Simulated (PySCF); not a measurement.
# C6H8NPS: magnetic properties

Aim: compute the magnetic properties of C6H8NPS (`CSc1cpcc(C)n1`).

Programs: PySCF 2.14.0, with routines of our own; each step states its level. All values are computed. Atoms count from 0.

## 1. The system as given

17 atoms, charge 0, multiplicity 1; geometry from: GFN2-xTB.

## 2. Magnetic properties: GIAO B3LYP/pcSseg-1

What the job is given:

```
{"job": {"kind": "mag", "xc": "B3LYP", "basis": "pcSseg-1", "isotopologues": 0}, "charge": 0, "multiplicity": 1}
C     -2.423770     1.436520    -0.365019
S     -2.607249    -0.365380    -0.352682
C     -0.951926    -0.859167     0.010875
C     -0.701944    -2.220339     0.100529
P      0.862383    -2.863865     0.449075
C      1.744947    -1.377958     0.594272
C      1.188226    -0.118312     0.441858
C      2.055434     1.096811     0.591446
N     -0.084747     0.122918     0.166748
H     -1.707977     1.712230    -1.132290
H     -2.075313     1.761705     0.609617
H     -3.404069     1.846976    -0.583532
H     -1.526287    -2.902588    -0.054857
H      2.801612    -1.444590     0.819005
H      1.462785     1.994284     0.439461
H      2.497128     1.121169     1.586321
H      2.863769     1.071615    -0.137457
```

Level: GIAO B3LYP/pcSseg-1 magnetisability, rotational g tensor and spin-rotation constants, non-relativistic, gas phase.

Started as:

```console
$ OMP_NUM_THREADS=1 python excited_run.py task.json out
```

One launch serves the whole session: the jobs run in the order shown.

The program printed:

```text
coarse grid: 15792 points
cycle   1  E = -1027.5835473783  dE =  1.358e+00  |g| = 5.142e-01  |ddm| = 4.148e+00
cycle   2  E = -1027.5218961231  dE =  6.165e-02  |g| = 7.112e-01  |ddm| = 1.157e+00
cycle   3  E = -1027.6449068637  dE = -1.230e-01  |g| = 1.322e-01  |ddm| = 8.292e-01
cycle   4  E = -1027.6489511222  dE = -4.044e-03  |g| = 5.390e-02  |ddm| = 2.031e-01
cycle   5  E = -1027.6496199064  dE = -6.688e-04  |g| = 1.848e-02  |ddm| = 7.133e-02
cycle   6  E = -1027.6497024763  dE = -8.257e-05  |g| = 4.521e-03  |ddm| = 2.028e-02
cycle   7  E = -1027.6497067493  dE = -4.273e-06  |g| = 2.023e-03  |ddm| = 6.331e-03
final grid: 144888 points
cycle   8  E = -1027.7166929897  dE = -3.132e-05  |g| = 7.326e-03  |ddm| = 3.273e-02
cycle   9  E = -1027.7166647355  dE =  2.825e-05  |g| = 1.244e-02  |ddm| = 1.701e-02
cycle  10  E = -1027.7167050324  dE = -4.030e-05  |g| = 2.453e-03  |ddm| = 1.359e-02
cycle  11  E = -1027.7167067228  dE = -1.690e-06  |g| = 3.624e-04  |ddm| = 2.689e-03
cycle  12  E = -1027.7167067555  dE = -3.275e-08  |g| = 1.238e-04  |ddm| = 5.367e-04
cycle  13  E = -1027.7167067584  dE = -2.909e-09  |g| = 5.623e-05  |ddm| = 1.610e-04
cycle  14  E = -1027.7167067591  dE = -6.853e-10  |g| = 2.111e-05  |ddm| = 7.384e-05
converged SCF energy = -1027.7167067591

Magnetisability tensor (1e-30 J/T^2)
    -1238.46       29.42      204.06
       29.42    -1338.33      -17.84
      204.06      -17.84    -2165.60
isotropic -1580.80   principal values   -2209.16  -1342.00  -1191.23
isotropic susceptibility -95.198 1e-6 cm^3/mol

Inertial axes            a          b          c
rot. const./GHz      1.8206     0.9329     0.6216
chi total           -74.901    -77.653   -133.039
chi diamagnetic    -798.267  -1365.772  -2012.731
chi paramagnetic    723.365   1288.119   1879.692
quadrupole/D A        3.461      1.393     -4.854
g nuclear            0.5793     0.5461     0.5539
g electronic        -0.6187    -0.5645    -0.5489
g total             -0.0394    -0.0185     0.0050

Spin-rotation constants (kHz, H = +C I.J)
atom  isotope        aa         bb         cc
  4    31P        5.251      2.666      0.693
  8    14N        0.449      0.245      0.012
  9     1H       -0.144     -0.071     -0.013
 10     1H       -0.144     -0.071     -0.013
 11     1H        0.062     -0.102     -0.073
 12     1H       -0.131      0.101     -0.070
 13     1H        0.197     -0.073     -0.070
 14     1H       -0.023     -0.048     -0.070
 15     1H       -0.141     -0.082     -0.005
 16     1H       -0.140     -0.083     -0.005
  0    13C*       0.290      0.135      0.097
  1    33S*       0.325      0.357      0.207
  2    13C*       0.947      0.426      0.113
  3    13C*       0.625      0.558      0.070
  5    13C*       1.068      0.314      0.070
  6    13C*       0.813      0.486      0.096
  7    13C*       0.298      0.123      0.127
* in the singly substituted isotopologue
```

Wall time 49 s (1 thread of Arm Neoverse V2, shared host); peak memory 0.96 GiB.

In short:

```csv
quantity,value
magnetisability,-1581·10⁻³⁰ J/T²
molar susceptibility,-95.2·10⁻⁶ cm³/mol
"rotational g (a, b, c)","-0.0394, -0.0185, 0.0050"
```

The fields below are evaluated on a grid from the run's orbitals.

Frontier orbitals at B3LYP/pcSseg-1, with the share of their density that lies nearest to each atom:

```csv
orbital,energy (eV),lies on
HOMO,-6.21,"S1 56 %, C5 11 %, C3 10 %"
LUMO,-2.05,"P4 45 %, N8 15 %, C3 12 %"
```

ELF in a plane through or near 13 of the atoms.

Ten even steps from '0' (0.00) to '9' (1.00):
```
0000000000000000000000000000
0000000000000000000000000000
0000000000000000000000000000
0000000000000000000000000000
0000000000278500000000000000
0000000011699920000000000000
0000000144799800001111320000
0000000262665012014448994000
0000000015992599115749997000
0000002103367428105667872000
0000089986947657235662000000
0000199989350363781636100000
0000014448952587554488400000
0000000032418365203887200000
0000001582748649810232000000
0000004899663389980000000000
0000002799971059960000000000
0000000036630000000000000000
0000000000000000000000000000
0000000000000000000000000000
```
The map spans 12.9 Å across and 11.6 Å up, centred on the molecule. Atoms in the plane (x, y in Å): C0 (2.8, 0.8), S1 (2.5, -1.0), C2 (0.7, -1.1), C3 (0.1, -2.3), P4 (-1.6, -2.6), C5 (-2.1, -0.9), C6 (-1.2, 0.2), C7 (-1.8, 1.6), N8 (0.1, 0.1), H11 (3.8, 1.0), H12 (0.8, -3.2), H13 (-3.1, -0.7), H14 (-1.0, 2.3).

On the surface of density 0.002 e/bohr³ the electrostatic potential runs from -0.81 V near S1 to 0.90 V near H13.

## 3. Magnetic properties: GIAO BLYP/6-31G in chloroform

Settings changed since step 2:

```diff
@@ -1,2 +1,2 @@
-{"job": {"kind": "mag", "xc": "B3LYP", "basis": "pcSseg-1", "isotopologues": 0}, "charge": 0, "multiplicity": 1}
+{"job": {"kind": "mag", "xc": "BLYP", "basis": "6-31G", "solvent": "chloroform"}, "charge": 0, "multiplicity": 1}
 C     -2.423770     1.436520    -0.365019
```

With the program's defaults for keys left out, this is: GIAO BLYP/6-31G magnetisability, non-relativistic, IEF-PCM chloroform.

The program printed:

```text
coarse grid: 15792 points
cycle   1  E = -1027.4410509172  dE =  1.298e+00  |g| = 6.497e-01  |ddm| = 4.622e+00
cycle   2  E = -1027.1949255026  dE =  2.461e-01  |g| = 1.110e+00  |ddm| = 2.015e+00
cycle   3  E = -1027.5440482988  dE = -3.491e-01  |g| = 2.099e-01  |ddm| = 1.523e+00
cycle   4  E = -1027.5562447150  dE = -1.220e-02  |g| = 6.548e-02  |ddm| = 3.425e-01
cycle   5  E = -1027.5571010251  dE = -8.563e-04  |g| = 3.300e-02  |ddm| = 1.244e-01
cycle   6  E = -1027.5573930189  dE = -2.920e-04  |g| = 9.618e-03  |ddm| = 4.931e-02
cycle   7  E = -1027.5574181183  dE = -2.510e-05  |g| = 3.474e-03  |ddm| = 1.683e-02
cycle   8  E = -1027.5574210124  dE = -2.894e-06  |g| = 1.586e-03  |ddm| = 6.560e-03
final grid: 144888 points
cycle   9  E = -1027.4314728985  dE = -2.486e-06  |g| = 1.154e-02  |ddm| = 3.341e-02
cycle  10  E = -1027.4313544127  dE =  1.185e-04  |g| = 2.338e-02  |ddm| = 4.289e-02
cycle  11  E = -1027.4315038793  dE = -1.495e-04  |g| = 4.262e-03  |ddm| = 3.452e-02
cycle  12  E = -1027.4315088784  dE = -4.999e-06  |g| = 5.760e-04  |ddm| = 5.375e-03
cycle  13  E = -1027.4315089834  dE = -1.050e-07  |g| = 1.849e-04  |ddm| = 1.085e-03
cycle  14  E = -1027.4315089917  dE = -8.285e-09  |g| = 8.168e-05  |ddm| = 3.112e-04
cycle  15  E = -1027.4315089935  dE = -1.890e-09  |g| = 2.455e-05  |ddm| = 1.335e-04
cycle  16  E = -1027.4315089937  dE = -1.719e-10  |g| = 4.942e-06  |ddm| = 3.533e-05
converged SCF energy = -1027.4315089937

Magnetisability tensor (1e-30 J/T^2)
    -1235.06       23.51      217.39
       23.51    -1345.53      -20.54
      217.39      -20.54    -2221.58
isotropic -1600.72   principal values   -2268.03  -1347.09  -1187.05
isotropic susceptibility -96.398 1e-6 cm^3/mol

Inertial axes            a          b          c
rot. const./GHz      1.8206     0.9329     0.6216
chi total           -74.380    -78.229   -136.584
chi diamagnetic    -796.856  -1364.994  -2013.038
chi paramagnetic    722.476   1286.766   1876.453
quadrupole/D A        2.131      1.137     -3.267
```

Run time: 18 s. Hardware: 1 thread of Arm Neoverse V2, shared host; peak memory 0.54 GiB.

From this job:

```csv
quantity,value
magnetisability,-1601·10⁻³⁰ J/T²
molar susceptibility,-96.4·10⁻⁶ cm³/mol
```

## 4. Magnetic properties: GIAO PW91/pcSseg-0

Settings changed since step 3:

```diff
@@ -1,4 +1,4 @@
-{"job": {"kind": "mag", "xc": "BLYP", "basis": "6-31G", "solvent": "chloroform"}, "charge": 0, "multiplicity": 1}
+{"job": {"kind": "mag", "xc": "PW91", "basis": "pcSseg-0", "grid": 0, "scf": {"max_cycle": 51}}, "charge": 0, "multiplicity": 1}
 C     -2.423770     1.436520    -0.365019
-S     -2.607249    -0.365380    -0.352682
+S     -2.442118     1.256330    -0.363785
 C     -0.951926    -0.859167     0.010875
```

Method: GIAO PW91/pcSseg-0 magnetisability, rotational g tensor and spin-rotation constants, non-relativistic, gas phase.

The program printed:

```text
final grid: 15792 points
cycle   1  E = -911.2283595105  dE =  5.035e+01  |g| = 1.709e+00  |ddm| = 3.108e+02
cycle   2  E = -896.4979209719  dE =  1.473e+01  |g| = 5.527e+00  |ddm| = 2.200e+02
cycle   3  E = -911.3669016529  dE = -1.487e+01  |g| = 1.699e+00  |ddm| = 1.648e+02
cycle   4  E = -910.4650413184  dE =  9.019e-01  |g| = 1.710e+00  |ddm| = 4.255e+01
cycle   5  E = -912.0380762756  dE = -1.573e+00  |g| = 8.451e-01  |ddm| = 4.787e+01
cycle   6  E = -912.0420589455  dE = -3.983e-03  |g| = 8.989e-01  |ddm| = 3.499e+01
cycle   7  E = -912.1705976307  dE = -1.285e-01  |g| = 5.519e-01  |ddm| = 4.781e+01
cycle   8  E = -912.2373938180  dE = -6.680e-02  |g| = 4.377e-01  |ddm| = 4.181e+01
cycle   9  E = -912.3216489646  dE = -8.426e-02  |g| = 3.722e-01  |ddm| = 1.554e+01
cycle  10  E = -912.1895408522  dE =  1.321e-01  |g| = 6.289e-01  |ddm| = 1.845e+01
[... 31 cycles left out ...]
cycle  42  E = -912.0004017118  dE =  1.415e-01  |g| = 7.989e-01  |ddm| = 3.724e+01
cycle  43  E = -912.2227438851  dE = -2.223e-01  |g| = 4.626e-01  |ddm| = 1.829e+01
cycle  44  E = -912.3207385958  dE = -9.799e-02  |g| = 3.888e-01  |ddm| = 4.222e+01
cycle  45  E = -912.3060894626  dE =  1.465e-02  |g| = 4.128e-01  |ddm| = 6.989e+00
cycle  46  E = -912.2934619546  dE =  1.263e-02  |g| = 4.507e-01  |ddm| = 3.592e+00
cycle  47  E = -912.2735140514  dE =  1.995e-02  |g| = 4.329e-01  |ddm| = 2.376e+01
cycle  48  E = -912.2771458147  dE = -3.632e-03  |g| = 4.755e-01  |ddm| = 2.279e+01
cycle  49  E = -912.1773954528  dE =  9.975e-02  |g| = 6.098e-01  |ddm| = 6.714e+00
cycle  50  E = -912.1662306102  dE =  1.116e-02  |g| = 6.216e-01  |ddm| = 8.271e-01
cycle  51  E = -912.2135462367  dE = -4.732e-02  |g| = 6.039e-01  |ddm| = 6.318e+00
SCF not converged, last energy = -912.2135462367
```

It took 27 s on 1 thread of Arm Neoverse V2, shared host.

Diagnosis: After 51 cycles the gradient is still 6.0e-01, on a distorted geometry. Numbers printed on the way are no properties of the molecule.

## 5. Results

| quantity | value |
| --- | --- |
| magnetisability (step 2, GIAO B3LYP/pcSseg-1) | -1581·10⁻³⁰ J/T² |
| molar susceptibility (step 2, GIAO B3LYP/pcSseg-1) | -95.2·10⁻⁶ cm³/mol |
| rotational g (a, b, c) (step 2, GIAO B3LYP/pcSseg-1) | -0.0394, -0.0185, 0.0050 |
| surface potential | -0.81 V near S1 to 0.90 V near H13 |
| runs | 1 failed, 0 ended on unsound input |

What this shows: At B3LYP/pcSseg-1, counted by nearest atom on the grid, the HOMO lies on S1 56 %, C5 11 %, the LUMO on P4 45 %, N8 15 %. Vibrational averaging and real surroundings are missing from these values.
